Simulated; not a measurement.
# Rb3Sb2: from a guess to a relaxed structure, part 2 of 2

The task: take a trial cell of Rb3Sb2 to zero force and stress.

DFT PBE, scalar-relativistic, plane waves, PAW. Earlier steps stand in the parts before.

## (4) Final relaxation

The end of the coarse run is made exact in the group found at a tolerance of 0.06 Å and reduced to its primitive cell.

Input file input.yaml:

```yaml
crystal:
  lattice:
    - [8.1075662465, 0.0, 0.0]
    - [-4.0537831232, 7.0213583323, 0.0]
    - [0.0, 0.0, 5.7997225195]
  atoms:
    - { symbol: Rb, position: [0.5, 0.0, 0.0] }
    - { symbol: Rb, position: [0.0, 0.5, 0.0] }
    - { symbol: Rb, position: [0.5, 0.5, 0.0] }
    - { symbol: Sb, position: [0.3333333333, 0.6666666667, 0.5] }
    - { symbol: Sb, position: [0.6666666667, 0.3333333333, 0.5] }
basis:
  ecutwfc: 420
kpoints:
  mp_grid: { grid: [6, 6, 8] }
hamiltonian:
  xc: pbe
scf:
  occupations: { method: gaussian, width: 0.1 }
output:
  forces: true
  stress: true
  eigenvalues: true
relax:
  adjacent_minimum: "off"
  f_tol: 0.01
  max_steps: 80
  cell: { stress_tol: 0.05 }
```

On the command line:

```console
dft run input.yaml --threads 1 --pin off --max-ram 2048MiB --backend cpu --events-out ev --progress --plain --runs-dir out
```

The program printed:

```text
Warning: RAYON_NUM_THREADS=1 ignored (pool sized by the plan → 1); use --threads N
Engine: dft, x86_64-unknown-linux-gnu
Pseudopotentials: kind: paw
Pseudopotential: Rb, paw, valence charge 9, recommended cutoff 420 eV (normal), Rb.paw
Pseudopotential: Sb, paw, valence charge 15, recommended cutoff 420 eV (normal), Sb.paw
Functional definition: PBE
  parameter kappa = 0.804
  parameter beta = 0.06672455060314922
  exchange = pbe_x(kappa = kappa, mu = beta*pi^2/3)
  correlation = pbe_c(beta = beta)
Crystal: 5 atoms, lattice volume = 330.156 Å³
Basis set: ecut = 420 eV, 6481 PW (Γ), exchange–correlation on 120×120×80 points (8 copies of the dense FFT grid, shifted against one another)
Bands: 35, of which v1, the nominal top of the filled ones, is band 29 counted from 1 (28 counted from 0)
Symmetry: 24 space group operations
Space group: P6/mmm (ITA 191), of the structure as read, at distance tolerance 6.9e-5 Å
k-points: 35 of 288
Non-local potential: Rb, projectors of the file, l = 0: 3, l = 1: 2, l = 2: 2
Non-local potential: Sb, projectors of the file, l = 0: 2, l = 1: 2, l = 2: 2, l = 3: 2
PAW form: soft (Blöchl's): semilocal exchange-correlation on the pseudo side does not see the compensation charge
PAW one-centre angular grid: Rb, 110 points (default); XC on 64 Gauss nodes
PAW one-centre angular grid: Sb, 590 points (default); XC on 64 Gauss nodes
Initial density: superposition of atomic densities (neutral atoms: chi_scale 0, normalization atom), corrected by the library's trained network
Initial wavefunctions: pseudopotential atomic-orbital guess
Functional: x = pbe(κ = 0.804, μ = 0.2195149727645171), c = pbe(β = 0.06672455060314922)
SCF iter   1: F=—  HF=-22770.592785 eV  |F-HF|=—  |Δ(HF+E_count)|=         —  Δρ=1.40e-3  dr2=3.06e-2  ethr=1.77e-3  ⟨swp⟩=9.1  Hψ=5768  notcnv=0
preconditioner: auto → LDOS  [metal: Δε(μ)=0.012 eV  Ē_g=10.371 eV  σ=0.100 eV  W_gap=0.07  n_scr=44 (ndim 8)  ℏωp=11.4 eV  f_vac=0.288  D(μ)=8.29/eV (n_scr^D=56)  β→1.0]
SCF iter   2: F=—  HF=-22770.591130 eV  |F-HF|=—  |Δ(HF+E_count)|=   1.66e-3  Δρ=6.83e-4  dr2=3.79e-3  ethr=5.37e-5  ⟨swp⟩=3.1  Hψ=2555  notcnv=0  defer=36
SCF iter   3: F=—  HF=-22770.591669 eV  |F-HF|=—  |Δ(HF+E_count)|=   5.39e-4  Δρ=5.08e-4  dr2=1.17e-3  ethr=6.64e-6  ⟨swp⟩=2.0  Hψ=2311  notcnv=0  defer=36
SCF iter   4: F=—  HF=-22770.591283 eV  |F-HF|=—  |Δ(HF+E_count)|=   3.85e-4  Δρ=1.14e-4  dr2=8.46e-5  ethr=2.05e-6  ⟨swp⟩=2.0  Hψ=2199  notcnv=0  defer=36
SCF iter   5: F=—  HF=-22770.591409 eV  |F-HF|=—  |Δ(HF+E_count)|=   1.25e-4  Δρ=4.36e-5  dr2=1.54e-5  ethr=1.48e-7  ⟨swp⟩=3.0  Hψ=2301  notcnv=0  defer=36
SCF iter   6: F=—  HF=-22770.591413 eV  |F-HF|=—  |Δ(HF+E_count)|=   4.96e-6  Δρ=1.11e-5  dr2=4.42e-7  ethr=2.70e-8  ⟨swp⟩=3.0  Hψ=2448  notcnv=0  defer=36
SCF iter   7: F=-22770.591414 eV  HF=-22770.591414 eV  |F-HF|=2.14e-9  |Δ(HF+E_count)|=   3.83e-7  Δρ=3.68e-6  dr2=4.99e-8  ethr=1.75e-10  ⟨swp⟩=12.5  Hψ=6532  notcnv=0
SCF 1 converged in 7 iterations: F = -22770.591414 eV  dr2 = 4.99e-8
relax step   1: F+E_penalty+E_count = -22770.59141386 eV  Δ(F+E_penalty+E_count) = +0.000e0 eV  max|allowed force component| = 1.342e-17 eV/Å  Δτ_max = 0.0000 Å  P = +0.026 GPa  Ω = 330.156 Å³  (7 SCF iters, dr2 threshold 1.00e-7 eV, accepted)
Crystal: 5 atoms, lattice volume = 330.743 Å³
Initial density: handed on by an earlier stage of this run
Initial wavefunctions: those handed on with the density
iter 1 solved again at ethr=2.60e-7 eV; its pass at ethr=3.10e-3 eV (dr2=1.48e-4 eV) is discarded
SCF iter   1: F=—  HF=-22770.592217 eV  |F-HF|=—  |Δ(HF+E_count)|=         —  Δρ=7.69e-5  dr2=2.34e-5  ethr=2.60e-7  ⟨swp⟩=3.0  Hψ=6418  notcnv=0
preconditioner: auto → LDOS  [metal: Δε(μ)=0.009 eV  Ē_g=10.410 eV  σ=0.100 eV  W_gap=0.05  n_scr=44 (ndim 8)  ℏωp=11.4 eV  f_vac=0.298  D(μ)=8.17/eV (n_scr^D=56)  β→1.0]
SCF iter   2: F=—  HF=-22770.592228 eV  |F-HF|=—  |Δ(HF+E_count)|=   1.02e-5  Δρ=2.23e-5  dr2=2.72e-6  ethr=4.11e-8  ⟨swp⟩=2.4  Hψ=1754  notcnv=0
SCF iter   3: F=—  HF=-22770.592301 eV  |F-HF|=—  |Δ(HF+E_count)|=   7.30e-5  Δρ=9.16e-6  dr2=5.09e-7  ethr=4.78e-9  ⟨swp⟩=2.1  Hψ=1609  notcnv=0
SCF iter   4: F=—  HF=-22770.592301 eV  |F-HF|=—  |Δ(HF+E_count)|=   1.56e-7  Δρ=2.84e-6  dr2=6.47e-8  ethr=8.92e-10  ⟨swp⟩=2.1  Hψ=1561  notcnv=0
SCF iter   5: F=-22770.592301 eV  HF=-22770.592301 eV  |F-HF|=6.07e-9  |Δ(HF+E_count)|=   7.01e-9  Δρ=1.64e-6  dr2=7.27e-9  ethr=3.17e-11  ⟨swp⟩=7.2  Hψ=5531  notcnv=0
SCF 2 converged in 5 iterations: F = -22770.592301 eV  dr2 = 7.27e-9
relax step   2: F+E_penalty+E_count = -22770.59230069 eV  Δ(F+E_penalty+E_count) = -8.868e-4 eV  max|allowed force component| = 3.400e-17 eV/Å  Δτ_max = 0.0000 Å  P = +0.036 GPa  Ω = 330.743 Å³  energy of the carried Pulay correction = -2.186e-5 eV  (5 SCF iters, dr2 threshold 1.81e-8 eV, accepted)
Crystal: 5 atoms, lattice volume = 335.077 Å³
Basis set: ecut = 420 eV, 6589 PW (Γ), exchange–correlation on 120×120×80 points (8 copies of the dense FFT grid, shifted against one another)
iter 1 solved again at ethr=2.17e-6 eV; its pass at ethr=3.10e-3 eV (dr2=1.24e-3 eV) is discarded
SCF iter   1: F=—  HF=-22770.594821 eV  |F-HF|=—  |Δ(HF+E_count)|=         —  Δρ=4.52e-4  dr2=1.08e-3  ethr=2.17e-6  ⟨swp⟩=3.0  Hψ=7425  notcnv=0
preconditioner: auto → LDOS  [metal: Δε(μ)=0.010 eV  Ē_g=10.388 eV  σ=0.100 eV  W_gap=0.05  n_scr=44 (ndim 8)  ℏωp=11.3 eV  f_vac=0.305  D(μ)=8.73/eV (n_scr^D=56)  β→1.0]
SCF iter   2: F=—  HF=-22770.594496 eV  |F-HF|=—  |Δ(HF+E_count)|=   3.25e-4  Δρ=1.43e-4  dr2=1.03e-4  ethr=1.89e-6  ⟨swp⟩=2.0  Hψ=1465  notcnv=0
SCF iter   3: F=—  HF=-22770.594529 eV  |F-HF|=—  |Δ(HF+E_count)|=   3.34e-5  Δρ=5.67e-5  dr2=2.14e-5  ethr=1.80e-7  ⟨swp⟩=2.0  Hψ=1591  notcnv=0
SCF iter   4: F=—  HF=-22770.594526 eV  |F-HF|=—  |Δ(HF+E_count)|=   2.80e-6  Δρ=2.00e-5  dr2=3.33e-6  ethr=3.76e-8  ⟨swp⟩=2.4  Hψ=1858  notcnv=0
SCF iter   5: F=—  HF=-22770.594610 eV  |F-HF|=—  |Δ(HF+E_count)|=   8.36e-5  Δρ=1.01e-5  dr2=2.59e-7  ethr=5.84e-9  ⟨swp⟩=2.1  Hψ=2248  notcnv=0
SCF iter   6: F=-22770.594610 eV  HF=-22770.594610 eV  |F-HF|=1.22e-8  |Δ(HF+E_count)|=   1.26e-7  Δρ=1.24e-6  dr2=1.27e-8  ethr=2.60e-11  ⟨swp⟩=6.1  Hψ=6552  notcnv=0
SCF 3 converged in 6 iterations: F = -22770.594610 eV  dr2 = 1.27e-8
relax step   3: F+E_penalty+E_count = -22770.59460977 eV  Δ(F+E_penalty+E_count) = -2.309e-3 eV  max|allowed force component| = 1.619e-17 eV/Å  Δτ_max = 0.0000 Å  P = +0.043 GPa  Ω = 335.077 Å³  energy of the carried Pulay correction = -1.761e-4 eV  (6 SCF iters, dr2 threshold 1.48e-8 eV, accepted)
Crystal: 5 atoms, lattice volume = 337.351 Å³
Basis set: ecut = 420 eV, 6637 PW (Γ), exchange–correlation on 120×120×80 points (8 copies of the dense FFT grid, shifted against one another)
iter 1 solved again at ethr=1.02e-6 eV; its pass at ethr=3.10e-3 eV (dr2=5.81e-4 eV) is discarded
SCF iter   1: F=—  HF=-22770.594875 eV  |F-HF|=—  |Δ(HF+E_count)|=         —  Δρ=1.88e-4  dr2=2.44e-4  ethr=1.02e-6  ⟨swp⟩=3.0  Hψ=6422  notcnv=0
preconditioner: auto → LDOS  [metal: Δε(μ)=0.021 eV  Ē_g=10.382 eV  σ=0.100 eV  W_gap=0.12  n_scr=44 (ndim 8)  ℏωp=11.3 eV  f_vac=0.307  D(μ)=8.84/eV (n_scr^D=56)  β→1.0]
SCF iter   2: F=—  HF=-22770.594813 eV  |F-HF|=—  |Δ(HF+E_count)|=   6.16e-5  Δρ=6.52e-5  dr2=1.91e-5  ethr=4.28e-7  ⟨swp⟩=2.0  Hψ=1464  notcnv=0
SCF iter   3: F=—  HF=-22770.594821 eV  |F-HF|=—  |Δ(HF+E_count)|=   8.04e-6  Δρ=2.83e-5  dr2=5.27e-6  ethr=3.34e-8  ⟨swp⟩=2.0  Hψ=2099  notcnv=0
SCF iter   4: F=—  HF=-22770.594896 eV  |F-HF|=—  |Δ(HF+E_count)|=   7.51e-5  Δρ=1.13e-5  dr2=4.16e-7  ethr=9.25e-9  ⟨swp⟩=2.1  Hψ=2241  notcnv=0
SCF iter   5: F=—  HF=-22770.594896 eV  |F-HF|=—  |Δ(HF+E_count)|=   3.98e-8  Δρ=3.60e-6  dr2=9.24e-8  ethr=7.30e-10  ⟨swp⟩=2.0  Hψ=2232  notcnv=0
SCF iter   6: F=—  HF=-22770.594896 eV  |F-HF|=—  |Δ(HF+E_count)|=   2.38e-9  Δρ=6.46e-7  dr2=3.77e-9  ethr=1.62e-10  ⟨swp⟩=2.0  Hψ=2254  notcnv=0
SCF iter   7: F=—  HF=-22770.594896 eV  |F-HF|=—  |Δ(HF+E_count)|=   1.93e-9  Δρ=1.94e-7  dr2=2.77e-10  ethr=6.61e-12  ⟨swp⟩=2.0  Hψ=1692  notcnv=0
SCF iter   8: F=-22770.594896 eV  HF=-22770.594896 eV  |F-HF|=2.91e-11  |Δ(HF+E_count)|=  1.71e-10  Δρ=6.44e-8  dr2=3.54e-11  ethr=1.00e-12  ⟨swp⟩=5.3  Hψ=4732  notcnv=0
SCF 4 converged in 8 iterations: F = -22770.594896 eV  dr2 = 3.54e-11
relax step   4: F+E_penalty+E_count = -22770.59489626 eV  Δ(F+E_penalty+E_count) = -2.865e-4 eV  max|allowed force component| = 2.267e-17 eV/Å  Δτ_max = 0.0000 Å  P = +0.023 GPa  Ω = 337.351 Å³  energy of the carried Pulay correction = -2.543e-4 eV  (8 SCF iters, accepted)
Initial wavefunctions: pseudopotential atomic-orbital guess (no wavefunctions were taken with the density)
iter 1 solved again at ethr=3.93e-7 eV; its pass at ethr=3.10e-3 eV (dr2=2.24e-4 eV) is discarded
SCF iter   1: F=—  HF=-22770.595044 eV  |F-HF|=—  |Δ(HF+E_count)|=         —  Δρ=1.13e-5  dr2=5.24e-8  ethr=3.93e-7  ⟨swp⟩=5.0  Hψ=9909  notcnv=0
eigensolver tolerance schedule: the retry pair's looser diagonalisation over-reported the residual by 4271.59 of it (diagonalisation noise at 1.18 of the residual, at the tolerance the schedule requests for it); recorded, not acted on — ethr = c·dr2/N_el stays at c = 1.0e-1
preconditioner: auto → LDOS  [metal: Δε(μ)=0.006 eV  Ē_g=10.386 eV  σ=0.100 eV  W_gap=0.03  n_scr=44 (ndim 8)  ℏωp=11.3 eV  f_vac=0.307  D(μ)=8.80/eV (n_scr^D=56)  β→1.0]
SCF iter   2: F=—  HF=-22770.595129 eV  |F-HF|=—  |Δ(HF+E_count)|=   8.56e-5  Δρ=1.41e-6  dr2=4.82e-9  ethr=9.20e-11  ⟨swp⟩=3.1  Hψ=2436  notcnv=0
SCF iter   3: F=—  HF=-22770.595129 eV  |F-HF|=—  |Δ(HF+E_count)|=  4.07e-10  Δρ=4.82e-7  dr2=7.21e-10  ethr=8.46e-12  ⟨swp⟩=2.0  Hψ=2239  notcnv=0
SCF iter   4: F=—  HF=-22770.595129 eV  |F-HF|=—  |Δ(HF+E_count)|=  2.51e-10  Δρ=1.23e-7  dr2=6.38e-11  ethr=1.27e-12  ⟨swp⟩=2.0  Hψ=2236  notcnv=0
SCF iter   5: F=-22770.595129 eV  HF=-22770.595129 eV  |F-HF|=0.00e0  |Δ(HF+E_count)|=    0.00e0  Δρ=2.66e-8  dr2=4.27e-12  ethr=1.00e-12  ⟨swp⟩=8.1  Hψ=5363  notcnv=0
SCF 5 converged in 5 iterations: F = -22770.595129 eV  dr2 = 4.27e-12
relax step   5: F+E_penalty+E_count = -22770.59512911 eV  Δ(F+E_penalty+E_count) = -2.329e-4 eV  max|allowed force component| = 1.648e-17 eV/Å  Δτ_max = 0.0000 Å  P = +0.023 GPa  Ω = 337.351 Å³  stress off target by 3.48e-2 GPa  SCF on the basis re-selected at this cell (its energy is not comparable with the rows above)  (5 SCF iters)
basis re-selected at this cell: Δ(F+E_penalty+E_count) = -2.329e-4 eV, ΔP = -0.001 GPa vs the last step (what re-selecting the basis moved, of the pressure what is left beyond the Pulay correction that the steps carried, after the strain that the cell walked since its last selection, with what the two solves' SCF thresholds leave and, on support functions, any second-order correction that the steps lacked; it is no measure of the basis error at this ecutwfc). This SCF's stress stands 3.48e-2 GPa from its target on what of the cell is left free (relax.cell.stress_tol is 5.00e-2 GPa) and its largest allowed force component is 1.65e-17 eV/Å (relax.f_tol is 1.00e-2 eV/Å): within both
SCF converged after 5 iterations
Free energy (F): -22770.595129 eV
Harris-Foulkes:  -22770.595129 eV  (|F-HF|=0.00e0)
Internal energy: -22770.551138 eV  (E = F + TS)
E sigma→0 (E₀):  -22770.573134 eV
Entropy (-TS):   -0.043991 eV (-8.798 meV/atom)
Fermi energy:    2.039541 eV
--- Per-component energies (eV) ---
  E_band       = -848.911199
  E_kinetic    = 989.328521
  E_local      = -7350.443207  (includes V_loc(G=0)·N_el)
  E_nonlocal   = 1243.909026
  E_hartree    = 2983.884545
  E_xc         = -665.853854
  E_vxc        = -599.376394  (∫ρ·V_xc dr)
  E_paw        = -17004.739906  (= ΣΔE_a)
  E_vpaw       = -1100.098393  (= ΣTr[D̂ρ^β])
  E_aug_tail   = -0.000006  (compensation charges beyond the density's cutoff)
  E_ewald      = -2966.636259
  E_smearing   = -0.043991  (= −TS)
  E_closure    = 0.000000  (closes the sum)
  Σ components = -22770.595129   (vs F -22770.595129, Δ=0.00e0)
--- Forces (eV/Å), atoms counted from 1 ---
  atom   1  Rb     0.00000000     0.00000000     0.00000000
  atom   2  Rb    -0.00000000     0.00000000     0.00000000
  atom   3  Rb    -0.00000000     0.00000000     0.00000000
  atom   4  Sb     0.00000000     0.00000000     0.00000000
  atom   5  Sb    -0.00000000    -0.00000000    -0.00000000
  max |Σ_I F_I| component: 4.63e-18 eV/Å
--- Stress (GPa, compression-positive) ---
        0.016545      -0.000000       0.000000
       -0.000000       0.016545      -0.000000
        0.000000      -0.000000       0.034780
  P = ⅓ Tr σ = 0.0226 GPa (0.226 kbar)
--- Band table (eV; the first three rows and the last of 35) ---
  k-point 0: bands = ["-25.9133", "-25.9133", "-25.9127", "-25.9127", "-25.7597", "-25.7597", "-25.7595", "-25.7595", "-25.7032", "-25.7019", "-25.3866", "-25.3584", "-25.3584", "-9.8036", "-9.7016", "-9.7016", "-9.5042", "-9.4330", "-9.3519", "-9.3519", "-9.3314", "-9.3314", "-5.8572", "-5.4099", "1.0673", "1.0673", "1.5182", "2.0341", "2.2598", "2.2598", "3.1993", "4.4833", "5.8931", "5.8931", "6.3227"]
  k-point 1: bands = ["-25.9132", "-25.9132", "-25.9127", "-25.9127", "-25.7600", "-25.7600", "-25.7595", "-25.7595", "-25.7030", "-25.7019", "-25.3867", "-25.3582", "-25.3582", "-9.7987", "-9.7012", "-9.7012", "-9.5040", "-9.4458", "-9.3553", "-9.3553", "-9.3310", "-9.3310", "-5.8170", "-5.4335", "1.1304", "1.1304", "1.5781", "1.6895", "2.2234", "2.2234", "3.4434", "4.7342", "5.8207", "5.8207", "6.2607"]
  k-point 2: bands = ["-25.9132", "-25.9132", "-25.9127", "-25.9127", "-25.7605", "-25.7605", "-25.7595", "-25.7595", "-25.7027", "-25.7018", "-25.3869", "-25.3575", "-25.3575", "-9.7865", "-9.7001", "-9.7001", "-9.5038", "-9.4760", "-9.3635", "-9.3635", "-9.3300", "-9.3300", "-5.7183", "-5.4898", "1.1446", "1.2948", "1.2948", "1.7248", "2.1397", "2.1397", "3.7925", "5.3352", "5.5759", "5.5759", "6.2535"]
  k-point 34: bands = ["-25.9132", "-25.9129", "-25.9129", "-25.9125", "-25.7613", "-25.7605", "-25.7605", "-25.7595", "-25.7020", "-25.7020", "-25.3719", "-25.3719", "-25.3567", "-9.6666", "-9.6320", "-9.6320", "-9.5262", "-9.5262", "-9.4474", "-9.4474", "-9.3752", "-9.3649", "-5.5691", "-5.5691", "1.2236", "1.2236", "1.2694", "1.7944", "1.7944", "2.4513", "4.4954", "5.2301", "5.2301", "5.4204", "6.2789"]
--- Relaxed structure (4 steps of the walk, 4 accepted, 1 SCFs on fresh bases) ---
  F+E_penalty+E_count = -22770.59512911 eV   max|allowed force component| = 1.648e-17 eV/Å   (the final SCF, on the basis selected at the relaxed cell)
  cell:  # Å, volume = 337.3510 Å³
    - [8.243520977125119, -2.9351617238308114e-11, 7.706140409896475e-19]
    - [-4.121760488537141, 7.139098582834947, -3.853070204924439e-19]
    - [5.512563784860657e-19, 3.070636084669812e-33, 5.732259378318579]
  atoms:
    - { symbol: Rb, position: [0.5, -4.0389678347315804e-28, 0.0] }
    - { symbol: Rb, position: [2.7755575615628914e-17, 0.5000000000000001, 0.0] }
    - { symbol: Rb, position: [0.5, 0.5000000000000001, 6.018531076210112e-36] }
    - { symbol: Sb, position: [0.3333333333333333, 0.6666666666666669, 0.5] }
    - { symbol: Sb, position: [0.6666666666666667, 0.33333333333333337, 0.5] }
```

Run time: 54 s. Hardware: 1 thread of Intel Xeon 6975P-C (Granite Rapids), shared host; peak memory 0.7 GiB.

The steps of the relaxation:

```csv
step,energy from step 1 (eV/cell),largest force component (eV/Å),pressure (GPa),volume (Å³)
1,0.0000,0.0000,0.03,330.16
2,-0.0009,0.0000,0.04,330.74
3,-0.0032,0.0000,0.04,335.08
4,-0.0035,0.0000,0.02,337.35
5,-0.0037,0.0000,0.02,337.35
```

Step 1 is the start. Step 5 repeats the geometry before it on a plane-wave basis chosen anew for that cell, so its energy need not be comparable with the rows above.

|  | before | after | change |
| --- | --- | --- | --- |
| a (Å) | 8.108 | 8.244 | +1.7 % |
| b (Å) | 8.108 | 8.244 | +1.7 % |
| c (Å) | 5.800 | 5.732 | -1.2 % |
| volume (Å³/atom) | 66.03 | 67.47 | +2.2 % |
| shortest distance (Å) | 3.727 | 3.725 | 0.0 % |
| space group (0.01 Å) | P6/mmm | P6/mmm | same |

The run keeps the 24 symmetry operations of the start, so it could not have lowered the symmetry.

## (5) Results

What follows sums up all 2 parts. Changes of volume or cell count from the first structure of part 1.

| quantity | value |
| --- | --- |
| symmetry at the end (tolerance 0.05 Å) | space group P6/mmm (No. 191) |
| conventional cell | a = 8.244 Å, b = 8.244 Å, c = 5.732 Å, α = 90.00°, β = 90.00°, γ = 120.00° |
| volume | 67.47 Å³/atom |
| energy over the elements | +0.09 eV/atom |
| gap on the mesh | none (metal) |

What this shows: The space group P6/mmm (No. 191) is kept, and the volume per atom grows by 74.5 % from the first guess. The formation energy is positive, so the separate elements lie lower. No finished test with a distortion of lower symmetry is shown, so the end may be a saddle point. Spin-orbit coupling is left out for Sb.
